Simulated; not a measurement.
# KSc2: what a guessed cell relaxes into

Where does this trial cell of KSc2 go when cell and atoms are let free?

Program: an electronic-structure code. Level of theory: DFT PBE, scalar-relativistic, plane waves, PAW. These are calculated values, not measurements.

1 further run of the same task is left out (it didn't finish).

## Step 1: The system as given

Symmetry: Fd-3m, No. 227, cubic system. Conventional cell: a = 8.476 Å, b = 8.476 Å, c = 8.476 Å, α = 90.00°, β = 90.00°, γ = 90.00°. Around K (site symmetry -43m) lie 12 Sc at 3.51 Å and 4 K at 3.67 Å. Sc (site symmetry -3m) has 6 Sc at 3.00 Å as nearest neighbours.

Structure file:

```
K Sc
1.0
     0.00000    4.23784    4.23784
     4.23784    0.00000    4.23784
     4.23784    4.23784    0.00000
K Sc
2 4
Direct
  0.50000 0.50000 0.50000
  0.75000 0.75000 0.75000
  0.12500 0.12500 0.12500
  0.62500 0.12500 0.12500
  0.12500 0.12500 0.62500
  0.12500 0.62500 0.12500
```

Recipe of the guess: species swapped into a database cell of HoFe2 (Fd-3m, No. 227), with K on the Ho sites and Sc on the Fe sites. Lengths come from tabulated atomic sizes and are only a guess.

## Step 2: Probe: one point on a coarse mesh

input.yaml

```yaml
crystal:
  lattice:
    - [0.0, 4.23784308, 4.23784308]
    - [4.23784308, 0.0, 4.23784308]
    - [4.23784308, 4.23784308, 0.0]
  atoms:
    - { symbol: K, position: [0.5, 0.5, 0.5] }
    - { symbol: K, position: [0.75, 0.75, 0.75] }
    - { symbol: Sc, position: [0.125, 0.125, 0.125] }
    - { symbol: Sc, position: [0.625, 0.125, 0.125] }
    - { symbol: Sc, position: [0.125, 0.125, 0.625] }
    - { symbol: Sc, position: [0.125, 0.625, 0.125] }
basis:
  ecutwfc: 420
kpoints:
  mp_grid: { grid: [4, 4, 4] }
hamiltonian:
  xc: pbe
scf:
  occupations: { method: gaussian, width: 0.1 }
  lower_state_search: "off"
output:
  forces: true
  stress: true
  eigenvalues: true
```

On the command line:

```bash
$ dft run input.yaml --threads 1 --pin off --max-ram 2048MiB --backend cpu --events-out ev --progress --plain --runs-dir out
```

Standard output, cut to the lines that bear on the results:

```text
Warning: RAYON_NUM_THREADS=1 ignored (pool sized by the plan → 1); use --threads N
[...]
Pseudopotentials: kind: paw
Pseudopotential: K, paw, valence charge 9, recommended cutoff 420 eV (normal), K.paw
Pseudopotential: Sc, paw, valence charge 11, recommended cutoff 420 eV (normal), Sc.paw
Functional definition: PBE
[...]
Crystal: 6 atoms, lattice volume = 152.218 Å³
Basis set: ecut = 420 eV, 2975 PW (Γ), exchange–correlation on 90×90×90 points (8 copies of the dense FFT grid, shifted against one another)
Bands: 38, of which v1, the nominal top of the filled ones, is band 31 counted from 1 (30 counted from 0)
Symmetry: 48 space group operations
Space group: Fd-3m (ITA 227), of the structure as read, at distance tolerance 5.3e-5 Å
k-points: 8 of 64
[...]
SCF iter   1: F=—  HF=-11612.887768 eV  |F-HF|=—  |Δ(HF+E_count)|=         —  Δρ=3.12e-3  dr2=1.52e-2  ethr=1.77e-3  ⟨swp⟩=7.2  Hψ=1308  notcnv=0
[...]
SCF iter   7: F=-11612.885379 eV  HF=-11612.885379 eV  |F-HF|=5.34e-9  |Δ(HF+E_count)|=   1.61e-7  Δρ=3.56e-6  dr2=1.40e-8  ethr=1.61e-10  ⟨swp⟩=6.0  Hψ=1066  notcnv=0
[...]
SCF converged after 7 iterations
Free energy (F): -11612.885379 eV
[...]
E sigma→0 (E₀):  -11612.851197 eV
Entropy (-TS):   -0.068364 eV (-11.394 meV/atom)
Fermi energy:    8.943612 eV
[...]
--- Forces (eV/Å), atoms counted from 1 ---
  atom   1  K      0.00000000     0.00000000     0.00000000
  atom   2  K     -0.00000000     0.00000000     0.00000000
  atom   3  Sc     0.00000000    -0.00000000     0.00000000
  atom   4  Sc    -0.00000000     0.00000000    -0.00000000
  atom   5  Sc     0.00000000     0.00000000    -0.00000000
  atom   6  Sc     0.00000000    -0.00000000     0.00000000
[...]
--- Stress (GPa, compression-positive) ---
       12.889200       0.000000       0.000000
        0.000000      12.889200       0.000000
        0.000000       0.000000      12.889200
  P = ⅓ Tr σ = 12.8892 GPa (128.892 kbar)
--- Band table (eV; the first three rows and the last of 8) ---
[...]
```

Wall time 3.9 s (1 thread of Intel Xeon Platinum 8259CL at 2.50GHz (Skylake/Cascade Lake), shared host); peak memory 0.55 GiB.

The probe gives pressure 12.9 GPa, largest force 0.00 eV/Å, gap on this mesh none (metal). A cheap, loose relaxation comes first.

## Step 3: Rough relaxation on the coarse mesh

Changes to input.yaml since step 2:

```diff
@@ -25 +25,6 @@
   eigenvalues: true
+relax:
+  adjacent_minimum: "off"
+  f_tol: 0.04
+  max_steps: 70
+  cell: { stress_tol: 0.4 }
```

On the command line:

```bash
$ dft run input.yaml --threads 1 --pin off --max-ram 2048MiB --backend cpu --events-out ev --progress --plain --runs-dir out
```

Standard output:

```text
Warning: RAYON_NUM_THREADS=1 ignored (pool sized by the plan → 1); use --threads N
Engine: dft, x86_64-unknown-linux-gnu
Pseudopotentials: kind: paw
Pseudopotential: K, paw, valence charge 9, recommended cutoff 420 eV (normal), K.paw
Pseudopotential: Sc, paw, valence charge 11, recommended cutoff 420 eV (normal), Sc.paw
Functional definition: PBE
  parameter kappa = 0.804
  parameter beta = 0.06672455060314922
  exchange = pbe_x(kappa = kappa, mu = beta*pi^2/3)
  correlation = pbe_c(beta = beta)
Crystal: 6 atoms, lattice volume = 152.218 Å³
Basis set: ecut = 420 eV, 2975 PW (Γ), exchange–correlation on 90×90×90 points (8 copies of the dense FFT grid, shifted against one another)
Bands: 38, of which v1, the nominal top of the filled ones, is band 31 counted from 1 (30 counted from 0)
Symmetry: 48 space group operations
Space group: Fd-3m (ITA 227), of the structure as read, at distance tolerance 5.3e-5 Å
k-points: 8 of 64
Non-local potential: K, projectors of the file, l = 0: 3, l = 1: 2, l = 2: 2
Non-local potential: Sc, projectors of the file, l = 0: 3, l = 1: 2, l = 2: 3, l = 3: 1
PAW form: soft (Blöchl's): semilocal exchange-correlation on the pseudo side does not see the compensation charge
PAW one-centre angular grid: K, 110 points (default); XC on 64 Gauss nodes
PAW one-centre angular grid: Sc, 590 points (default); XC on 64 Gauss nodes
Initial density: superposition of atomic densities (neutral atoms: chi_scale 0, normalization atom), corrected by the library's trained network
Initial wavefunctions: pseudopotential atomic-orbital guess
Functional: x = pbe(κ = 0.804, μ = 0.2195149727645171), c = pbe(β = 0.06672455060314922)
SCF iter   1: F=—  HF=-11612.887768 eV  |F-HF|=—  |Δ(HF+E_count)|=         —  Δρ=3.12e-3  dr2=1.52e-2  ethr=1.77e-3  ⟨swp⟩=7.2  Hψ=1308  notcnv=0
preconditioner: auto → Kerker (q_TF=auto, 2.349 Å⁻¹)  [metal: Δε(μ)=0.000 eV  Ē_g=7.796 eV  σ=0.100 eV  W_gap=0.00  n_scr=26 (ndim 8)  ℏωp=15.3 eV  f_vac=0.000  D(μ)=13.61/eV (n_scr^D=168)]
SCF iter   2: F=—  HF=-11612.887474 eV  |F-HF|=—  |Δ(HF+E_count)|=   2.94e-4  Δρ=1.87e-3  dr2=8.53e-3  ethr=2.46e-5  ⟨swp⟩=1.8  Hψ=386  notcnv=0
SCF iter   3: F=—  HF=-11612.885546 eV  |F-HF|=—  |Δ(HF+E_count)|=   1.93e-3  Δρ=6.35e-4  dr2=8.42e-4  ethr=1.38e-5  ⟨swp⟩=2.0  Hψ=413  notcnv=0
SCF iter   4: F=—  HF=-11612.885302 eV  |F-HF|=—  |Δ(HF+E_count)|=   2.44e-4  Δρ=2.39e-4  dr2=1.36e-4  ethr=1.36e-6  ⟨swp⟩=3.0  Hψ=572  notcnv=0
SCF iter   5: F=—  HF=-11612.885272 eV  |F-HF|=—  |Δ(HF+E_count)|=   2.95e-5  Δρ=6.13e-5  dr2=6.73e-6  ethr=2.19e-7  ⟨swp⟩=2.1  Hψ=361  notcnv=0
SCF iter   6: F=—  HF=-11612.885379 eV  |F-HF|=—  |Δ(HF+E_count)|=   1.06e-4  Δρ=1.63e-5  dr2=3.85e-7  ethr=1.09e-8  ⟨swp⟩=2.2  Hψ=460  notcnv=0
SCF iter   7: F=-11612.885379 eV  HF=-11612.885379 eV  |F-HF|=5.34e-9  |Δ(HF+E_count)|=   1.61e-7  Δρ=3.56e-6  dr2=1.40e-8  ethr=1.61e-10  ⟨swp⟩=6.0  Hψ=1066  notcnv=0
SCF 1 converged in 7 iterations: F = -11612.885379 eV  dr2 = 1.40e-8
relax step   1: F+E_penalty+E_count = -11612.88537873 eV  Δ(F+E_penalty+E_count) = +0.000e0 eV  max|allowed force component| = 6.746e-19 eV/Å  Δτ_max = 0.0000 Å  P = +12.889 GPa  Ω = 152.218 Å³  (7 SCF iters, dr2 threshold 1.00e-7 eV, accepted)
Crystal: 6 atoms, lattice volume = 175.582 Å³
Basis set: ecut = 420 eV, 3479 PW (Γ), exchange–correlation on 90×90×90 points (8 copies of the dense FFT grid, shifted against one another)
Initial density: handed on by an earlier stage of this run
Initial wavefunctions: those handed on with the density
iter 1 solved again at ethr=5.20e-4 eV; its pass at ethr=3.10e-3 eV (dr2=3.22e-1 eV) is discarded
SCF iter   1: F=—  HF=-11614.278038 eV  |F-HF|=—  |Δ(HF+E_count)|=         —  Δρ=6.58e-3  dr2=3.17e-1  ethr=5.20e-4  ⟨swp⟩=1.0  Hψ=1421  notcnv=0
preconditioner: auto → Kerker (q_TF=auto, 2.294 Å⁻¹)  [metal: Δε(μ)=0.009 eV  Ē_g=1.717 eV  σ=0.100 eV  W_gap=0.05  n_scr=26 (ndim 8)  ℏωp=10.5 eV  f_vac=0.000  D(μ)=14.88/eV (n_scr^D=168)]
SCF iter   2: F=—  HF=-11614.234296 eV  |F-HF|=—  |Δ(HF+E_count)|=   4.37e-2  Δρ=3.42e-3  dr2=1.11e-1  ethr=5.12e-4  ⟨swp⟩=2.0  Hψ=360  notcnv=0
SCF iter   3: F=—  HF=-11614.209937 eV  |F-HF|=—  |Δ(HF+E_count)|=   2.44e-2  Δρ=1.07e-3  dr2=6.35e-3  ethr=1.78e-4  ⟨swp⟩=2.0  Hψ=368  notcnv=0
SCF iter   4: F=—  HF=-11614.208110 eV  |F-HF|=—  |Δ(HF+E_count)|=   1.83e-3  Δρ=3.54e-4  dr2=5.28e-4  ethr=1.02e-5  ⟨swp⟩=2.1  Hψ=363  notcnv=0
SCF iter   5: F=—  HF=-11614.208113 eV  |F-HF|=—  |Δ(HF+E_count)|=   2.33e-6  Δρ=8.01e-5  dr2=1.70e-5  ethr=8.51e-7  ⟨swp⟩=2.0  Hψ=417  notcnv=0
SCF iter   6: F=-11614.208116 eV  HF=-11614.208116 eV  |F-HF|=2.47e-7  |Δ(HF+E_count)|=   3.17e-6  Δρ=1.67e-5  dr2=4.69e-7  ethr=9.68e-10  ⟨swp⟩=4.8  Hψ=1386  notcnv=0
SCF 2 converged in 6 iterations: F = -11614.208116 eV  dr2 = 4.69e-7
relax step   2: F+E_penalty+E_count = -11614.20811621 eV  Δ(F+E_penalty+E_count) = -1.323e0 eV  max|allowed force component| = 2.337e-18 eV/Å  Δτ_max = 0.0000 Å  P = +5.872 GPa  Ω = 175.582 Å³  energy of the carried Pulay correction = -2.489e-3 eV  (6 SCF iters, dr2 threshold 6.00e-7 eV, accepted)
Crystal: 6 atoms, lattice volume = 201.338 Å³
Basis set: ecut = 420 eV, 3839 PW (Γ), exchange–correlation on 90×90×90 points (8 copies of the dense FFT grid, shifted against one another)
iter 1 solved again at ethr=2.99e-4 eV; its pass at ethr=3.10e-3 eV (dr2=1.85e-1 eV) is discarded
SCF iter   1: F=—  HF=-11614.775741 eV  |F-HF|=—  |Δ(HF+E_count)|=         —  Δρ=4.57e-3  dr2=1.80e-1  ethr=2.99e-4  ⟨swp⟩=1.0  Hψ=1448  notcnv=0
preconditioner: auto → Kerker (q_TF=auto, 2.242 Å⁻¹)  [metal: Δε(μ)=0.046 eV  Ē_g=1.642 eV  σ=0.100 eV  W_gap=0.25  n_scr=50 (ndim 8)  ℏωp=9.8 eV  f_vac=0.000  D(μ)=15.82/eV (n_scr^D=168)]
SCF iter   2: F=—  HF=-11614.751003 eV  |F-HF|=—  |Δ(HF+E_count)|=   2.47e-2  Δρ=2.39e-3  dr2=6.36e-2  ethr=2.91e-4  ⟨swp⟩=1.4  Hψ=308  notcnv=0
SCF iter   3: F=—  HF=-11614.737875 eV  |F-HF|=—  |Δ(HF+E_count)|=   1.31e-2  Δρ=6.91e-4  dr2=3.10e-3  ethr=1.03e-4  ⟨swp⟩=2.0  Hψ=363  notcnv=0
SCF iter   4: F=—  HF=-11614.737049 eV  |F-HF|=—  |Δ(HF+E_count)|=   8.25e-4  Δρ=2.52e-4  dr2=4.22e-4  ethr=5.00e-6  ⟨swp⟩=2.1  Hψ=362  notcnv=0
SCF iter   5: F=—  HF=-11614.737061 eV  |F-HF|=—  |Δ(HF+E_count)|=   1.11e-5  Δρ=8.25e-5  dr2=2.15e-5  ethr=6.80e-7  ⟨swp⟩=2.0  Hψ=374  notcnv=0
SCF iter   6: F=—  HF=-11614.737060 eV  |F-HF|=—  |Δ(HF+E_count)|=   4.59e-7  Δρ=2.21e-5  dr2=1.33e-6  ethr=3.46e-8  ⟨swp⟩=3.0  Hψ=578  notcnv=0
SCF iter   7: F=-11614.737060 eV  HF=-11614.737060 eV  |F-HF|=4.26e-10  |Δ(HF+E_count)|=   3.12e-7  Δρ=5.78e-6  dr2=7.70e-8  ethr=9.68e-10  ⟨swp⟩=6.6  Hψ=1185  notcnv=0
SCF 3 converged in 7 iterations: F = -11614.737060 eV  dr2 = 7.70e-8
relax step   3: F+E_penalty+E_count = -11614.73706037 eV  Δ(F+E_penalty+E_count) = -5.289e-1 eV  max|allowed force component| = 9.637e-19 eV/Å  Δτ_max = 0.0000 Å  P = +1.137 GPa  Ω = 201.338 Å³  energy of the carried Pulay correction = -4.663e-3 eV  (7 SCF iters, dr2 threshold 6.00e-7 eV, accepted)
Crystal: 6 atoms, lattice volume = 208.677 Å³
Basis set: ecut = 420 eV, 4015 PW (Γ), exchange–correlation on 90×90×90 points (8 copies of the dense FFT grid, shifted against one another)
iter 1 solved again at ethr=1.32e-5 eV; its pass at ethr=3.10e-3 eV (dr2=8.21e-3 eV) is discarded
SCF iter   1: F=—  HF=-11614.767356 eV  |F-HF|=—  |Δ(HF+E_count)|=         —  Δρ=9.65e-4  dr2=7.85e-3  ethr=1.32e-5  ⟨swp⟩=1.0  Hψ=1422  notcnv=0
preconditioner: auto → Kerker (q_TF=auto, 2.229 Å⁻¹)  [metal: Δε(μ)=0.031 eV  Ē_g=1.552 eV  σ=0.100 eV  W_gap=0.17  n_scr=50 (ndim 8)  ℏωp=9.6 eV  f_vac=0.000  D(μ)=16.64/eV (n_scr^D=180)]
SCF iter   2: F=—  HF=-11614.766261 eV  |F-HF|=—  |Δ(HF+E_count)|=   1.10e-3  Δρ=5.02e-4  dr2=2.69e-3  ethr=1.27e-5  ⟨swp⟩=1.0  Hψ=304  notcnv=0
SCF iter   3: F=—  HF=-11614.765721 eV  |F-HF|=—  |Δ(HF+E_count)|=   5.40e-4  Δρ=1.30e-4  dr2=1.23e-4  ethr=4.34e-6  ⟨swp⟩=2.0  Hψ=365  notcnv=0
SCF iter   4: F=—  HF=-11614.765815 eV  |F-HF|=—  |Δ(HF+E_count)|=   9.40e-5  Δρ=5.04e-5  dr2=1.72e-5  ethr=1.99e-7  ⟨swp⟩=2.1  Hψ=364  notcnv=0
SCF iter   5: F=—  HF=-11614.765811 eV  |F-HF|=—  |Δ(HF+E_count)|=   4.44e-6  Δρ=1.69e-5  dr2=8.88e-7  ethr=2.78e-8  ⟨swp⟩=2.0  Hψ=372  notcnv=0
SCF iter   6: F=-11614.765811 eV  HF=-11614.765811 eV  |F-HF|=7.06e-9  |Δ(HF+E_count)|=   6.49e-8  Δρ=5.06e-6  dr2=6.57e-8  ethr=9.68e-10  ⟨swp⟩=6.5  Hψ=1160  notcnv=0
SCF 4 converged in 6 iterations: F = -11614.765811 eV  dr2 = 6.57e-8
relax step   4: F+E_penalty+E_count = -11614.76581075 eV  Δ(F+E_penalty+E_count) = -2.875e-2 eV  max|allowed force component| = 2.843e-18 eV/Å  Δτ_max = 0.0000 Å  P = +0.163 GPa  Ω = 208.677 Å³  energy of the carried Pulay correction = -5.200e-3 eV  (6 SCF iters, dr2 threshold 6.00e-7 eV, accepted)
Initial wavefunctions: pseudopotential atomic-orbital guess (no wavefunctions were taken with the density)
iter 1 solved again at ethr=8.81e-6 eV; its pass at ethr=3.10e-3 eV (dr2=5.46e-3 eV) is discarded
SCF iter   1: F=—  HF=-11614.775094 eV  |F-HF|=—  |Δ(HF+E_count)|=         —  Δρ=2.14e-4  dr2=1.06e-5  ethr=8.81e-6  ⟨swp⟩=3.2  Hψ=1874  notcnv=0
eigensolver tolerance schedule: the retry pair's looser diagonalisation over-reported the residual by 514.02 of it (diagonalisation noise at an unbounded share of the residual, at the tolerance the schedule requests for it); recorded, not acted on — ethr = c·dr2/N_el stays at c = 1.0e-1
preconditioner: auto → Kerker (q_TF=auto, 2.229 Å⁻¹)  [metal: Δε(μ)=0.034 eV  Ē_g=1.550 eV  σ=0.100 eV  W_gap=0.19  n_scr=50 (ndim 8)  ℏωp=9.6 eV  f_vac=0.000  D(μ)=16.73/eV (n_scr^D=180)]
SCF iter   2: F=—  HF=-11614.775136 eV  |F-HF|=—  |Δ(HF+E_count)|=   4.20e-5  Δρ=1.12e-4  dr2=2.89e-6  ethr=1.71e-8  ⟨swp⟩=2.5  Hψ=575  notcnv=0
SCF iter   3: F=—  HF=-11614.775017 eV  |F-HF|=—  |Δ(HF+E_count)|=   1.19e-4  Δρ=1.19e-5  dr2=7.25e-8  ethr=4.66e-9  ⟨swp⟩=2.1  Hψ=528  notcnv=0
SCF iter   4: F=—  HF=-11614.775017 eV  |F-HF|=—  |Δ(HF+E_count)|=   1.03e-7  Δρ=2.01e-6  dr2=1.22e-8  ethr=1.17e-10  ⟨swp⟩=3.1  Hψ=607  notcnv=0
iter 5 did not close the SCF: its close was put off for the readings that it lacked (scf_convergence_deferred on its scf_iter line)
SCF iter   5: F=-11614.775017 eV  HF=-11614.775017 eV  |F-HF|=1.12e-9  |Δ(HF+E_count)|=  7.64e-10  Δρ=6.83e-7  dr2=2.70e-9  ethr=1.97e-11  ⟨swp⟩=1.6  Hψ=311  notcnv=0
SCF iter   6: F=-11614.775017 eV  HF=-11614.775017 eV  |F-HF|=9.46e-11  |Δ(HF+E_count)|=  3.93e-10  Δρ=1.92e-7  dr2=1.42e-10  ethr=4.36e-12  ⟨swp⟩=2.4  Hψ=978  notcnv=0
SCF 5 converged in 6 iterations: F = -11614.775017 eV  dr2 = 1.42e-10
relax step   5: F+E_penalty+E_count = -11614.77501743 eV  Δ(F+E_penalty+E_count) = -9.207e-3 eV  max|allowed force component| = 5.590e-18 eV/Å  Δτ_max = 0.0000 Å  P = +0.255 GPa  Ω = 208.677 Å³  stress off target by 2.55e-1 GPa  SCF on the basis re-selected at this cell (its energy is not comparable with the rows above)  (6 SCF iters)
basis re-selected at this cell: Δ(F+E_penalty+E_count) = -9.207e-3 eV, ΔP = +0.092 GPa vs the last step (what re-selecting the basis moved, of the pressure what is left beyond the Pulay correction that the steps carried, after the strain that the cell walked since its last selection, with what the two solves' SCF thresholds leave and, on support functions, any second-order correction that the steps lacked; it is no measure of the basis error at this ecutwfc). This SCF's stress stands 2.55e-1 GPa from its target on what of the cell is left free (relax.cell.stress_tol is 4.00e-1 GPa) and its largest allowed force component is 5.59e-18 eV/Å (relax.f_tol is 4.00e-2 eV/Å): within both
SCF converged after 6 iterations
Free energy (F): -11614.775017 eV
Harris-Foulkes:  -11614.775017 eV  (|F-HF|=9.46e-11)
Internal energy: -11614.691370 eV  (E = F + TS)
E sigma→0 (E₀):  -11614.733194 eV
Entropy (-TS):   -0.083648 eV (-13.941 meV/atom)
Fermi energy:    5.878797 eV
--- Per-component energies (eV) ---
  E_band       = -1037.106310
  E_kinetic    = 1541.267082
  E_local      = -5280.701656  (includes V_loc(G=0)·N_el)
  E_nonlocal   = 362.945884
  E_hartree    = 1849.631744
  E_xc         = -680.515516
  E_vxc        = -836.864888  (∫ρ·V_xc dr)
  E_paw        = -5386.342081  (= ΣΔE_a)
  E_vpaw       = -523.016433  (= ΣTr[D̂ρ^β])
  E_aug_tail   = 0.000036  (compensation charges beyond the density's cutoff)
  E_ewald      = -4020.976863
  E_smearing   = -0.083648  (= −TS)
  E_closure    = -0.000000  (closes the sum)
  Σ components = -11614.775017   (vs F -11614.775017, Δ=0.00e0)
--- Forces (eV/Å), atoms counted from 1 ---
  atom   1  K     -0.00000000    -0.00000000    -0.00000000
  atom   2  K      0.00000000     0.00000000     0.00000000
  atom   3  Sc     0.00000000     0.00000000     0.00000000
  atom   4  Sc    -0.00000000     0.00000000     0.00000000
  atom   5  Sc     0.00000000    -0.00000000    -0.00000000
  atom   6  Sc    -0.00000000     0.00000000    -0.00000000
  max |Σ_I F_I| component: 1.16e-18 eV/Å
--- Stress (GPa, compression-positive) ---
        0.255284      -0.000000      -0.000000
       -0.000000       0.255284      -0.000000
       -0.000000      -0.000000       0.255284
  P = ⅓ Tr σ = 0.2553 GPa (2.553 kbar)
--- Band table (eV; the first three rows and the last of 8) ---
  k-point 0: bands = ["-44.3356", "-44.3058", "-44.3058", "-44.3058", "-24.7199", "-24.7013", "-23.0466", "-23.0466", "-23.0466", "-23.0390", "-23.0390", "-22.9540", "-22.9493", "-22.9493", "-22.9493", "-22.7046", "-22.7046", "-22.7046", "-8.2962", "-8.2962", "-8.2962", "-8.2151", "-8.2151", "-8.2151", "1.6592", "4.7367", "4.9906", "4.9906", "4.9906", "5.6717", "5.6717", "5.6717", "6.1184", "6.1184", "6.4097", "6.6685", "6.6685", "6.6685"]
  k-point 1: bands = ["-44.3325", "-44.3090", "-44.3058", "-44.3058", "-24.7181", "-24.7033", "-23.0429", "-23.0429", "-23.0428", "-23.0286", "-23.0286", "-22.9613", "-22.9613", "-22.9493", "-22.9285", "-22.7349", "-22.7071", "-22.7071", "-8.3010", "-8.3010", "-8.2971", "-8.2169", "-8.2101", "-8.2101", "2.0106", "4.4264", "4.9993", "5.0206", "5.0206", "5.4421", "5.8303", "5.8303", "6.1701", "6.1701", "6.1833", "6.4482", "6.4955", "6.4955"]
  k-point 2: bands = ["-44.3282", "-44.3133", "-44.3058", "-44.3058", "-24.7156", "-24.7059", "-23.0423", "-23.0423", "-23.0399", "-23.0030", "-23.0030", "-22.9853", "-22.9853", "-22.9493", "-22.8880", "-22.7793", "-22.7096", "-22.7096", "-8.3053", "-8.3053", "-8.3006", "-8.2158", "-8.2058", "-8.2058", "2.6762", "3.5349", "5.0478", "5.0478", "5.2057", "5.5915", "5.6248", "6.1190", "6.1190", "6.1528", "6.1528", "6.3840", "6.5041", "6.5041"]
  k-point 7: bands = ["-44.3208", "-44.3208", "-44.3059", "-44.3059", "-24.7108", "-24.7108", "-23.0357", "-23.0357", "-23.0191", "-23.0191", "-22.9947", "-22.9947", "-22.9730", "-22.9730", "-22.8309", "-22.8309", "-22.7156", "-22.7156", "-8.3176", "-8.3176", "-8.2568", "-8.2568", "-8.1956", "-8.1956", "3.4092", "3.4092", "4.4868", "4.4868", "5.6446", "5.6446", "5.8184", "5.8184", "6.0533", "6.0533", "6.2642", "6.2642", "6.5063", "6.5063"]
--- Relaxed structure (4 steps of the walk, 4 accepted, 1 SCFs on fresh bases) ---
  F+E_penalty+E_count = -11614.77501743 eV   max|allowed force component| = 5.590e-18 eV/Å   (the final SCF, on the basis selected at the relaxed cell)
  cell:  # Å, volume = 208.6769 Å³
    - [-8.662132455922502e-34, 4.707765001373205, 4.707765001373205]
    - [4.707765001373205, -1.1464587074015083e-34, 4.707765001373205]
    - [4.707765001373205, 4.707765001373205, -3.6941447238493013e-34]
  atoms:
    - { symbol: K, position: [0.5, 0.5, 0.5] }
    - { symbol: K, position: [0.75, 0.75, 0.75] }
    - { symbol: Sc, position: [0.125, 0.125, 0.125] }
    - { symbol: Sc, position: [0.6250000000000001, 0.125, 0.12499999999999994] }
    - { symbol: Sc, position: [0.125, 0.125, 0.6250000000000001] }
    - { symbol: Sc, position: [0.125, 0.6250000000000001, 0.12499999999999994] }
```

Run time: 23 s. Hardware: 1 thread of Intel Xeon Platinum 8259CL at 2.50GHz (Skylake/Cascade Lake), shared host; peak memory 0.58 GiB.

Relaxation path:

```
step  E - E(step 1) (eV/cell)  largest force component (eV/Å)  pressure (GPa)  volume (Å³)
   1                   0.0000                          0.0000           12.89       152.22
   2                  -1.3227                          0.0000            5.87       175.58
   3                  -1.8517                          0.0000            1.14       201.34
   4                  -1.8804                          0.0000            0.16       208.68
   5                  -1.8896                          0.0000            0.26       208.68
```

Step 1 is the start. Step 5 repeats the geometry before it on a plane-wave basis chosen anew for that cell, so its energy need not be comparable with the rows above.

Lengths and angles in the start's conventional setting:

|  | before | after | change |
| --- | --- | --- | --- |
| a (Å) | 8.476 | 9.416 | +11.1 % |
| b (Å) | 8.476 | 9.416 | +11.1 % |
| c (Å) | 8.476 | 9.416 | +11.1 % |
| volume (Å³/atom) | 25.37 | 34.78 | +37.1 % |
| shortest distance (Å) | 2.997 | 3.329 | +11.1 % |
| space group (0.01 Å) | Fd-3m | Fd-3m | same |

Forces and stress were held to the start's 48 operations: a distortion of lower symmetry was not tested.

[end of part 1 of 2]
